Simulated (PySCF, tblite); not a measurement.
# C4H7NO: Lewis adducts, part 4 of 4

tblite 0.8.0 and PySCF 2.14.0. Atoms count from 0.

## 25. Lewis adducts: wB97X-D3(BJ)/ma-def2-TZVP

This step combines the energies above: geometries from PBE0-D3(BJ)/ma-def2-SVP, zero-point and thermal terms from GFN2-xTB.

Job settings and geometry (Å):

```
{"job": {"kind": "la", "atoms": [0, 2], "partners": ["H-", "OH-"], "geom": {"xc": "PBE0", "basis": "ma-def2-SVP", "d3": "d3bj", "grid": 1}, "level": {"xc": "wB97X", "basis": "ma-def2-TZVP", "d3": "d3bj", "solvents": ["acetone"]}}, "charge": 0, "multiplicity": 1}
C      2.614260     0.168759     0.191921
C      1.450874    -0.387366    -0.150396
C      0.158354     0.295833     0.150264
O      0.096065     1.380978     0.702791
N     -0.945171    -0.399477    -0.245610
C     -2.284120     0.085711    -0.045946
H      2.620444     1.137831     0.699852
H      3.568720    -0.318095    -0.021236
H      1.420571    -1.357217    -0.659642
H     -0.810761    -1.293069    -0.698765
H     -2.213343     1.056527     0.461476
H     -2.873044    -0.599851     0.584373
H     -2.811068     0.226046    -1.003534
```

Output (the driver's rows laid out field by field):

```text
Lewis adducts, wB97X-D3(BJ)/ma-def2-TZVP // PBE0-D3(BJ)/ma-def2-SVP

row 1
  formula                 C4H8NO
  charge                  -1
  multiplicity            1
  smiles                  C/C=C(\[O-])NC
  kept                    yes
  pieces                  1
  point_group             C1
  partner                 H-
  start_atom              0
  bound_to                0 C 1.112
  nearest                 0 C 1.112
  parent_bonds_kept       yes
  electronic              216.57
  enthalpy                198.52
  free_energy             167.81
  solution                acetone 94.11
  partner_charge          0.083

row 2
  formula                 C4H8NO
  charge                  -1
  multiplicity            1
  smiles                  C=C[C@H]([O-])NC
  kept                    yes
  pieces                  1
  point_group             C1
  partner                 H-
  start_atom              2
  bound_to                2 C 1.165
  nearest                 2 C 1.165
  parent_bonds_kept       yes
  electronic              103.33
  enthalpy                92.68
  free_energy             61.31
  solution                acetone 7.89
  partner_charge          -0.032

row 3
  formula                 C4H8NO2
  charge                  -1
  multiplicity            1
  smiles                  CN/C([O-])=C/CO
  kept                    yes
  pieces                  1
  point_group             C1
  partner                 OH-
  start_atom              0
  bound_to                0 C 1.419
  nearest                 0 C 1.419
  parent_bonds_kept       yes
  electronic              148.86
  enthalpy                141.13
  free_energy             95.44
  solution                acetone 4.28
  partner_charge          -0.296
```

It took 5.3 min on 1 thread of AMD EPYC 7R43, shared host.

Some single points behind these values are not shown above.

Energy given off on binding (kJ/mol, gas phase, 298 K for the thermal columns):

```csv
partner,nearest atom,electronic,enthalpy,free energy
H- at C0,"C0, 1.11 Å",216.6,198.5,167.8
H- at C2,"C2, 1.17 Å",103.3,92.7,61.3
OH-,"C0, 1.42 Å",148.9,141.1,95.4
```

Enthalpies in a continuum (kJ/mol, same sign): acetone: H- at C0 94.1, H- at C2 7.9, OH- 4.3.

## 26. Single point (C4H7NO): wB97X-D3(BJ)/ma-def2-SVP

Geometry: PBE0-D3(BJ)/ma-def2-SVP.

Settings changed since step 25:

```diff
@@ -1,2 +1,2 @@
-{"job": {"kind": "la", "atoms": [0, 2], "partners": ["H-", "OH-"], "geom": {"xc": "PBE0", "basis": "ma-def2-SVP", "d3": "d3bj", "grid": 1}, "level": {"xc": "wB97X", "basis": "ma-def2-TZVP", "d3": "d3bj", "solvents": ["acetone"]}}, "charge": 0, "multiplicity": 1}
+{"job": {"kind": "sp", "xc": "wB97X", "basis": "ma-def2-SVP", "d3": "d3bj", "grid": 2, "scf": {"damp": 0.5}}, "charge": 0, "multiplicity": 1}
 C      2.614260     0.168759     0.191921
```

What it wrote:

```text
damping 0.50 in the first 6 cycles
final grid: 104640 points
cycle   1  E = -286.3620076240  dE =  1.012e+00  |g| = 8.325e-01  |ddm| = 4.364e+00
cycle   2  E = -286.5027583725  dE = -1.408e-01  |g| = 2.522e-01  |ddm| = 1.496e+00
cycle   3  E = -286.5142629052  dE = -1.150e-02  |g| = 8.115e-02  |ddm| = 3.379e-01
cycle   4  E = -286.5163040652  dE = -2.041e-03  |g| = 4.492e-02  |ddm| = 1.509e-01
cycle   5  E = -286.5169021162  dE = -5.981e-04  |g| = 2.471e-02  |ddm| = 7.160e-02
cycle   6  E = -286.5172418345  dE = -3.397e-04  |g| = 7.363e-03  |ddm| = 8.199e-02
cycle   7  E = -286.5172719163  dE = -3.008e-05  |g| = 4.463e-03  |ddm| = 3.693e-02
cycle   8  E = -286.5172774934  dE = -5.577e-06  |g| = 3.502e-03  |ddm| = 7.012e-03
cycle   9  E = -286.5172811123  dE = -3.619e-06  |g| = 3.843e-04  |ddm| = 1.238e-02
cycle  10  E = -286.5172812415  dE = -1.292e-07  |g| = 8.762e-05  |ddm| = 3.013e-03
cycle  11  E = -286.5172812459  dE = -4.367e-09  |g| = 3.324e-05  |ddm| = 4.389e-04
converged SCF energy = -286.5172812459
```

It took 5.1 s on 1 thread of AMD EPYC 7R43, shared host; peak memory 0.75 GiB.

## 27. Single point (C4H8NO−, C/C=C(\[O-])NC): wB97X-D3(BJ)/ma-def2-SVP

Geometry: PBE0-D3(BJ)/ma-def2-SVP.

Job settings and geometry (Å):

```
{"job": {"kind": "sp", "xc": "wB97X", "basis": "ma-def2-SVP", "d3": "d3bj", "grid": 2, "scf": {"damp": 0.5}}, "charge": -1, "multiplicity": 1}
C      2.644351     0.389723    -0.088736
C      1.341250    -0.309404    -0.301542
C      0.160658     0.167097     0.263675
O     -0.005970     1.222082     0.932857
N     -1.010028    -0.658774     0.075465
C     -2.265841     0.027247    -0.025729
H      2.447766     1.324505     0.462668
H      3.387525    -0.184827     0.509792
H      1.326712    -1.266883    -0.838424
H     -0.859511    -1.329727    -0.670074
H     -2.284161     0.800953     0.756107
H     -3.111251    -0.665731     0.135443
H     -2.430440     0.547950    -0.998958
H      3.167244     0.672318    -1.028005
```

What it wrote:

```text
damping 0.50 in the first 6 cycles
final grid: 110008 points
cycle   1  E = -286.9730924051  dE =  8.024e-01  |g| = 8.484e-01  |ddm| = 4.526e+00
cycle   2  E = -287.1285612262  dE = -1.555e-01  |g| = 2.065e-01  |ddm| = 1.665e+00
cycle   3  E = -287.1376861260  dE = -9.125e-03  |g| = 7.852e-02  |ddm| = 3.533e-01
cycle   4  E = -287.1397131681  dE = -2.027e-03  |g| = 4.582e-02  |ddm| = 2.038e-01
cycle   5  E = -287.1403905925  dE = -6.774e-04  |g| = 2.631e-02  |ddm| = 9.895e-02
cycle   6  E = -287.1407851963  dE = -3.946e-04  |g| = 6.686e-03  |ddm| = 1.241e-01
cycle   7  E = -287.1408238716  dE = -3.868e-05  |g| = 2.652e-03  |ddm| = 5.134e-02
cycle   8  E = -287.1408308698  dE = -6.998e-06  |g| = 2.803e-03  |ddm| = 3.126e-02
cycle   9  E = -287.1408333970  dE = -2.527e-06  |g| = 4.552e-04  |ddm| = 1.609e-02
cycle  10  E = -287.1408338570  dE = -4.600e-07  |g| = 1.245e-04  |ddm| = 1.733e-02
cycle  11  E = -287.1408338893  dE = -3.228e-08  |g| = 5.130e-05  |ddm| = 6.298e-03
cycle  12  E = -287.1408338934  dE = -4.122e-09  |g| = 2.862e-05  |ddm| = 2.528e-03
converged SCF energy = -287.1408338934
```

It took 5.6 s on 1 thread of AMD EPYC 7R43, shared host; peak memory 0.79 GiB.

## 28. Single point (H−): wB97X-D3(BJ)/aug-cc-pVQZ

Geometry: atom.

Job settings and geometry (Å):

```
{"job": {"kind": "sp", "xc": "wB97X", "basis": "aug-cc-pVQZ", "d3": "d3bj", "grid": 2, "scf": {"damp": 0.5}}, "charge": -1, "multiplicity": 1}
H      0.000000     0.000000     0.000000
```

What it wrote:

```text
damping 0.50 in the first 6 cycles
final grid: 5376 points
cycle   1  E = -0.4794004198  dE = -1.014e-01  |g| = 2.528e-01  |ddm| = 6.567e-01
cycle   2  E = -0.5230399981  dE = -4.364e-02  |g| = 1.069e-01  |ddm| = 5.536e-01
cycle   3  E = -0.5346690868  dE = -1.163e-02  |g| = 5.261e-02  |ddm| = 2.550e-01
cycle   4  E = -0.5379892108  dE = -3.320e-03  |g| = 3.188e-02  |ddm| = 1.408e-01
cycle   5  E = -0.5390854625  dE = -1.096e-03  |g| = 2.186e-02  |ddm| = 8.666e-02
cycle   6  E = -0.5397401347  dE = -6.547e-04  |g| = 1.035e-02  |ddm| = 1.123e-01
cycle   7  E = -0.5398360650  dE = -9.593e-05  |g| = 3.638e-03  |ddm| = 5.210e-02
cycle   8  E = -0.5398573016  dE = -2.124e-05  |g| = 6.289e-04  |ddm| = 3.666e-02
cycle   9  E = -0.5398580178  dE = -7.162e-07  |g| = 1.092e-04  |ddm| = 9.236e-03
cycle  10  E = -0.5398580219  dE = -4.106e-09  |g| = 3.806e-06  |ddm| = 5.050e-04
converged SCF energy = -0.5398580219
```

Wall time 0.08 s (1 thread of AMD EPYC 7R43, shared host).

## 29. Single point (C₄H₈NO−, C=C[C@H]([O-])NC): wB97X-D3(BJ)/ma-def2-SVP

Geometry: PBE0-D3(BJ)/ma-def2-SVP.

Job settings and geometry (Å):

```
{"job": {"kind": "sp", "xc": "wB97X", "basis": "ma-def2-SVP", "d3": "d3bj", "grid": 2, "scf": {"damp": 0.5}}, "charge": -1, "multiplicity": 1}
C      2.588945     0.166167     0.218528
C      1.460529    -0.282646    -0.336609
C      0.136014     0.477928    -0.226291
O      0.112191     1.502149     0.574537
N     -0.904641    -0.573877     0.096335
C     -2.216707     0.008793     0.174970
H      2.530522     1.092287     0.803373
H      3.548706    -0.353431     0.117810
H      1.463986    -1.206941    -0.938258
H     -0.887648    -1.282099    -0.638738
H     -2.166480     0.839316     0.896140
H     -2.962825    -0.729384     0.521619
H     -2.582671     0.443119    -0.789498
H     -0.076375     0.758379    -1.336831
```

What it wrote:

```text
damping 0.50 in the first 6 cycles
final grid: 110008 points
cycle   1  E = -286.8970030553  dE =  7.460e-01  |g| = 9.318e-01  |ddm| = 4.087e+00
cycle   2  E = -287.0838524647  dE = -1.868e-01  |g| = 2.084e-01  |ddm| = 2.307e+00
cycle   3  E = -287.0927432353  dE = -8.891e-03  |g| = 7.942e-02  |ddm| = 3.017e-01
cycle   4  E = -287.0947328292  dE = -1.990e-03  |g| = 4.565e-02  |ddm| = 3.121e-01
cycle   5  E = -287.0953833308  dE = -6.505e-04  |g| = 2.613e-02  |ddm| = 1.549e-01
cycle   6  E = -287.0957413995  dE = -3.581e-04  |g| = 5.988e-03  |ddm| = 2.136e-01
cycle   7  E = -287.0957679559  dE = -2.656e-05  |g| = 1.980e-03  |ddm| = 7.275e-02
cycle   8  E = -287.0957714409  dE = -3.485e-06  |g| = 1.812e-03  |ddm| = 4.251e-02
cycle   9  E = -287.0957723040  dE = -8.631e-07  |g| = 3.152e-04  |ddm| = 6.677e-03
cycle  10  E = -287.0957724381  dE = -1.341e-07  |g| = 9.305e-05  |ddm| = 6.912e-03
cycle  11  E = -287.0957724519  dE = -1.376e-08  |g| = 4.003e-05  |ddm| = 1.976e-03
cycle  12  E = -287.0957724530  dE = -1.138e-09  |g| = 1.745e-05  |ddm| = 3.460e-04
converged SCF energy = -287.0957724530
```

Run time: 5.7 s. Hardware: 1 thread of AMD EPYC 7R43, shared host; peak memory 0.8 GiB.

## 30. Single point (C4H8NO2−): wB97X-D3(BJ)/ma-def2-SVP

Geometry: PBE0-D3(BJ)/ma-def2-SVP.

Job settings and geometry (Å):

```
{"job": {"kind": "sp", "xc": "wB97X", "basis": "ma-def2-SVP", "d3": "d3bj", "grid": 2, "scf": {"damp": 0.5}}, "charge": -1, "multiplicity": 1}
C      2.748719     0.391283    -0.283912
C      1.498103    -0.417789    -0.129914
C      0.302065     0.243874     0.097743
O      0.161119     1.509671     0.104734
N     -0.872287    -0.529688     0.347874
C     -2.118473    -0.009103    -0.139616
H      3.160978     0.713683     0.706405
H      3.543352    -0.218601    -0.754554
H      1.535417    -1.509321    -0.209022
H     -0.721573    -1.507733     0.128428
H     -2.136079     1.068405     0.078891
H     -2.973329    -0.489121     0.368436
H     -2.263054    -0.122291    -1.238838
O      2.570854     1.554576    -1.076466
H      1.677974     1.859977    -0.790196
```

What it wrote:

```text
damping 0.50 in the first 6 cycles
final grid: 121216 points
cycle   1  E = -362.1330014593  dE =  1.067e+00  |g| = 9.612e-01  |ddm| = 5.267e+00
cycle   2  E = -362.3201514705  dE = -1.872e-01  |g| = 2.131e-01  |ddm| = 1.670e+00
cycle   3  E = -362.3301993841  dE = -1.005e-02  |g| = 8.646e-02  |ddm| = 4.295e-01
cycle   4  E = -362.3325409949  dE = -2.342e-03  |g| = 4.968e-02  |ddm| = 2.394e-01
cycle   5  E = -362.3333342592  dE = -7.933e-04  |g| = 2.889e-02  |ddm| = 1.381e-01
cycle   6  E = -362.3337892982  dE = -4.550e-04  |g| = 7.073e-03  |ddm| = 1.720e-01
cycle   7  E = -362.3338271463  dE = -3.785e-05  |g| = 2.475e-03  |ddm| = 5.492e-02
cycle   8  E = -362.3338324628  dE = -5.316e-06  |g| = 2.499e-03  |ddm| = 2.341e-02
cycle   9  E = -362.3338340582  dE = -1.595e-06  |g| = 3.728e-04  |ddm| = 7.653e-03
cycle  10  E = -362.3338342987  dE = -2.404e-07  |g| = 1.142e-04  |ddm| = 5.937e-03
cycle  11  E = -362.3338343203  dE = -2.161e-08  |g| = 3.491e-05  |ddm| = 2.886e-03
cycle  12  E = -362.3338343219  dE = -1.591e-09  |g| = 1.955e-05  |ddm| = 1.190e-03
converged SCF energy = -362.3338343219
```

Run time: 7.5 s. Hardware: 1 thread of AMD EPYC 7R43, shared host; peak memory 0.95 GiB.

## 31. Single point (HO−): wB97X-D3(BJ)/ma-def2-SVP

Geometry: PBE0-D3(BJ)/ma-def2-SVP.

Job settings and geometry (Å):

```
{"job": {"kind": "sp", "xc": "wB97X", "basis": "ma-def2-SVP", "d3": "d3bj", "grid": 2, "scf": {"damp": 0.5}}, "charge": -1, "multiplicity": 1}
O     -0.080164    -0.301277     0.352455
H      0.085667     0.303806    -0.380751
```

What it wrote:

```text
damping 0.50 in the first 6 cycles
final grid: 16584 points
cycle   1  E = -75.5598618584  dE = -9.938e-02  |g| = 9.200e-01  |ddm| = 1.070e+00
cycle   2  E = -75.7470297832  dE = -1.872e-01  |g| = 1.727e-01  |ddm| = 7.094e-01
cycle   3  E = -75.7519757695  dE = -4.946e-03  |g| = 5.464e-02  |ddm| = 1.177e-01
cycle   4  E = -75.7531365222  dE = -1.161e-03  |g| = 3.577e-02  |ddm| = 7.773e-02
cycle   5  E = -75.7535221228  dE = -3.856e-04  |g| = 1.991e-02  |ddm| = 4.241e-02
cycle   6  E = -75.7537271098  dE = -2.050e-04  |g| = 4.440e-03  |ddm| = 5.155e-02
cycle   7  E = -75.7537388242  dE = -1.171e-05  |g| = 1.199e-03  |ddm| = 1.136e-02
cycle   8  E = -75.7537399992  dE = -1.175e-06  |g| = 1.179e-03  |ddm| = 4.507e-03
cycle   9  E = -75.7537403184  dE = -3.192e-07  |g| = 2.601e-04  |ddm| = 1.064e-03
cycle  10  E = -75.7537403452  dE = -2.680e-08  |g| = 3.126e-05  |ddm| = 4.882e-04
cycle  11  E = -75.7537403457  dE = -4.795e-10  |g| = 3.717e-06  |ddm| = 7.249e-05
converged SCF energy = -75.7537403457
```

It took 0.17 s on 1 thread of AMD EPYC 7R43, shared host.

## 32. Lewis adducts: wB97X-D3(BJ)/ma-def2-SVP

This step combines the energies above: geometries from PBE0-D3(BJ)/ma-def2-SVP, zero-point and thermal terms from GFN2-xTB.

Job settings and geometry (Å):

```
{"job": {"kind": "la", "atoms": [0, 2], "partners": ["H-", "OH-"], "geom": {"xc": "PBE0", "basis": "ma-def2-SVP", "d3": "d3bj", "grid": 1}, "level": {"xc": "wB97X", "basis": "ma-def2-SVP", "d3": "d3bj", "scf": {"damp": 0.5}}}, "charge": 0, "multiplicity": 1}
C      2.614260     0.168759     0.191921
C      1.450874    -0.387366    -0.150396
C      0.158354     0.295833     0.150264
O      0.096065     1.380978     0.702791
N     -0.945171    -0.399477    -0.245610
C     -2.284120     0.085711    -0.045946
H      2.620444     1.137831     0.699852
H      3.568720    -0.318095    -0.021236
H      1.420571    -1.357217    -0.659642
H     -0.810761    -1.293069    -0.698765
H     -2.213343     1.056527     0.461476
H     -2.873044    -0.599851     0.584373
H     -2.811068     0.226046    -1.003534
```

Output (the driver's rows laid out field by field):

```text
Lewis adducts, wB97X-D3(BJ)/ma-def2-SVP // PBE0-D3(BJ)/ma-def2-SVP

row 1
  formula                 C4H8NO
  charge                  -1
  multiplicity            1
  smiles                  C/C=C(\[O-])NC
  kept                    yes
  pieces                  1
  point_group             C1
  partner                 H-
  start_atom              0
  bound_to                0 C 1.112
  nearest                 0 C 1.112
  parent_bonds_kept       yes
  electronic              219.74
  enthalpy                201.69
  free_energy             170.98
  partner_charge          0.078

row 2
  formula                 C4H8NO
  charge                  -1
  multiplicity            1
  smiles                  C=C[C@H]([O-])NC
  kept                    yes
  pieces                  1
  point_group             C1
  partner                 H-
  start_atom              2
  bound_to                2 C 1.165
  nearest                 2 C 1.165
  parent_bonds_kept       yes
  electronic              101.43
  enthalpy                90.78
  free_energy             59.41
  partner_charge          -0.034

row 3
  formula                 C4H8NO2
  charge                  -1
  multiplicity            1
  smiles                  CN/C([O-])=C/CO
  kept                    yes
  pieces                  1
  point_group             C1
  partner                 OH-
  start_atom              0
  bound_to                0 C 1.419
  nearest                 0 C 1.419
  parent_bonds_kept       yes
  electronic              164.91
  enthalpy                157.19
  free_energy             111.5
  partner_charge          -0.295
```

It took 24 s on 1 thread of AMD EPYC 7R43, shared host.

Energy given off on binding (kJ/mol, gas phase, 298 K for the thermal columns):

```csv
partner,nearest atom,electronic,enthalpy,free energy
H- at C0,"C0, 1.11 Å",219.7,201.7,171.0
H- at C2,"C2, 1.17 Å",101.4,90.8,59.4
OH-,"C0, 1.42 Å",164.9,157.2,111.5
```

## 33. Outcome

What follows sums up all 4 parts.

| quantity | value |
| --- | --- |
| strongest single infrared mode (GFN2-xTB) | 1720 cm⁻¹, 368 km/mol |
| zero-point energy (GFN2-xTB) | 65.1 kcal/mol |
| point group | Cs |
| rotational constants (main isotopes) | 10.04, 2.22, 1.84 GHz |
| binding enthalpy (−ΔH), H- at C0 (wB97X-D3(BJ)/ma-def2-TZVP) | 198.5 kJ/mol |
| binding enthalpy (−ΔH), H- at C2 (wB97X-D3(BJ)/ma-def2-TZVP) | 92.7 kJ/mol |
| binding enthalpy (−ΔH), OH- (wB97X-D3(BJ)/ma-def2-TZVP) | 141.1 kJ/mol |
| binding enthalpy (−ΔH), H- at C0 (wB97X-D3(BJ)/ma-def2-SVP) | 201.7 kJ/mol |
| binding enthalpy (−ΔH), H- at C2 (wB97X-D3(BJ)/ma-def2-SVP) | 90.8 kJ/mol |

What this shows: No mode is imaginary among the 33: a minimum at this level. The strongest single mode, at 1720 cm⁻¹, moves mainly C2 and O3. Unscaled tight-binding wavenumbers are off by several per cent, some by more. Its intensities can rank the bands wrongly. Relaxing lowered the energy by 0.029 eV in 2 steps; the close pair that moved most is C0–H6, from 1.078 to 1.094 Å (PBE0/ma-def2-SVP). At wB97X-D3(BJ)/ma-def2-TZVP the binding enthalpy (−ΔH) runs from 92.7 kJ/mol (H- at C2) to 198.5 kJ/mol (H- at C0). At wB97X-D3(BJ)/ma-def2-SVP the binding enthalpy (−ΔH) runs from 90.8 kJ/mol (H- at C2) to 201.7 kJ/mol (H- at C0).
